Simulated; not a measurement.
# ReBiTe: one candidate of a structure search

The task: take a trial cell of ReBiTe to zero force and stress.

Program: an electronic-structure code. Level of theory: DFT PBE, scalar-relativistic, plane waves, PAW. These are calculated values, not measurements.

## 1. Starting point

Symmetry: P3m1, No. 156, trigonal system. The conventional cell has a = 4.291 Å, b = 4.291 Å, c = 18.000 Å, α = 90.00°, β = 90.00°, γ = 120.00°. Re (site symmetry 3m) is surrounded by 3 Bi at 2.94 Å. Bi (site symmetry 3m) has 3 Te at 2.87 Å and 3 Re at 2.94 Å as nearest neighbours. Te (site symmetry 3m) has 3 Bi at 2.87 Å as nearest neighbours.

Structure file:

```cif
data_structure
_symmetry_space_group_name_H-M 'P3m1'
_symmetry_Int_Tables_number 156
_cell_length_a 4.2912
_cell_length_b 4.2912
_cell_length_c 18.0000
_cell_angle_alpha 90.000
_cell_angle_beta 90.000
_cell_angle_gamma 120.000
_cell_volume 287.06
loop_
_atom_site_label
_atom_site_type_symbol
_atom_site_symmetry_multiplicity
_atom_site_Wyckoff_symbol
_atom_site_fract_x
_atom_site_fract_y
_atom_site_fract_z
_atom_site_occupancy
Re1 Re 1 a 0.00000 0.00000 0.58422 1
Bi1 Bi 1 b 0.33333 0.66667 0.49658 1
Te1 Te 1 c 0.66667 0.33333 0.41578 1
```

A structure generator made this guess: Janus sheet modelled on a layer of Te2Pt, with Bi on the Pt sites. Lengths come from tabulated atomic sizes and are only a guess.

Only a and b are periodic; c spans vacuum, so the box's volume, pressure and space group aren't properties of the sheet.

## 2. A first look at the guess

The input, input.yaml:

```yaml
crystal:
  lattice:
    - [4.29123119, 0.0, 0.0]
    - [-2.14561506, 3.71631478, 0.0]
    - [0.0, 0.0, 18.0]
  atoms:
    - { symbol: Re, position: [0.66666667, 0.33333333, 0.5842232] }
    - { symbol: Bi, position: [0.0, 0.0, 0.49657967] }
    - { symbol: Te, position: [0.33333333, 0.66666667, 0.4157768] }
  periodic: [true, true, false]
basis:
  ecutwfc: 420
kpoints:
  mp_grid: { grid: [6, 6, 1] }
hamiltonian:
  xc: pbe
scf:
  occupations: { method: gaussian, width: 0.1 }
  lower_state_search: "off"
output:
  forces: true
  stress: true
  eigenvalues: true
```

The run is started by

```sh
$ dft run input.yaml --threads 1 --pin off --max-ram 2560MiB --backend cpu --events-out ev --progress --plain --runs-dir out
```

The log of the run (excerpt; [...] marks lines left out):

```text
Warning: crystal.periodic: the lattice vector that does not repeat stood 0.000° off the slab's normal, 18.000 Å along it as the deck builds it. The run solves the slab on a vector along the normal, 29.864 Å long, with every atom where it was (on the deck's vector they left 14.97 Å outside [...]
Warning: the atoms were moved onto the symmetric positions of the space group found under crystal.symmetry.tolerance 1.0e-5 (fractional; no operation is sought that the atoms, as they stand in a round, miss by more than twice it, and no atom is moved by as much as it), and the run uses [...]
Warning: RAYON_NUM_THREADS=1 ignored (pool sized by the plan → 1); use --threads N
[...]
Pseudopotentials: kind: paw
Pseudopotential: Re, paw, valence charge 15, recommended cutoff 420 eV (normal), Re.paw
Pseudopotential: Bi, paw, valence charge 15, recommended cutoff 420 eV (normal), Bi.paw
Pseudopotential: Te, paw, valence charge 16, recommended cutoff 420 eV (normal), Te.paw
Functional definition: PBE
[...]
Symmetry: 6 space group operations
Space group: P3m1 (ITA 156), of the structure as read, at distance tolerance 7.8e-5 Å
k-points: 7 of 36 (time reversal used)
[...]
SCF iter   1: F=—  HF=-30236.913599 eV  |F-HF|=—  |Δ(HF+E_count)|=         —  Δρ=2.09e-3  dr2=2.04e-1  ethr=1.77e-3  ⟨swp⟩=13.1  Hψ=1389  notcnv=0
[...]
SCF iter   8: F=-30236.907058 eV  HF=-30236.907058 eV  |F-HF|=2.83e-8  |Δ(HF+E_count)|=   3.97e-7  Δρ=2.38e-6  dr2=5.58e-8  ethr=2.17e-10  ⟨swp⟩=12.4  Hψ=1156  notcnv=0
[...]
SCF converged after 8 iterations
Free energy (F): -30236.907058 eV
[...]
E sigma→0 (E₀):  -30236.877619 eV
Entropy (-TS):   -0.058877 eV (-19.626 meV/atom)
Fermi energy:    -4.799056 eV
[...]
--- Forces (eV/Å), atoms counted from 1 ---
  atom   1  Re     0.00000000     0.00000000    -0.55899518
  atom   2  Bi     0.00000000    -0.00000000     2.93154699
  atom   3  Te     0.00000000     0.00000000    -2.37259745
[...]
--- 2D stress c σ (N/m, compression-positive) ---
        0.115958       0.000000       0.000000
        0.000000       0.115958       0.000000
        0.000000       0.000000       0.000000
  P = ½ c Tr σ = 0.1160 N/m
--- Band table (eV; the first three rows and the last of 7) ---
[...]
```

Run time: 7 s. Hardware: 1 thread of Arm Neoverse V2, shared host; peak memory 0.55 GiB.

The probe gives largest force 2.93 eV/Å, gap on this mesh none (metal). A cheap, loose relaxation comes first.

[end of part 1 of 4]
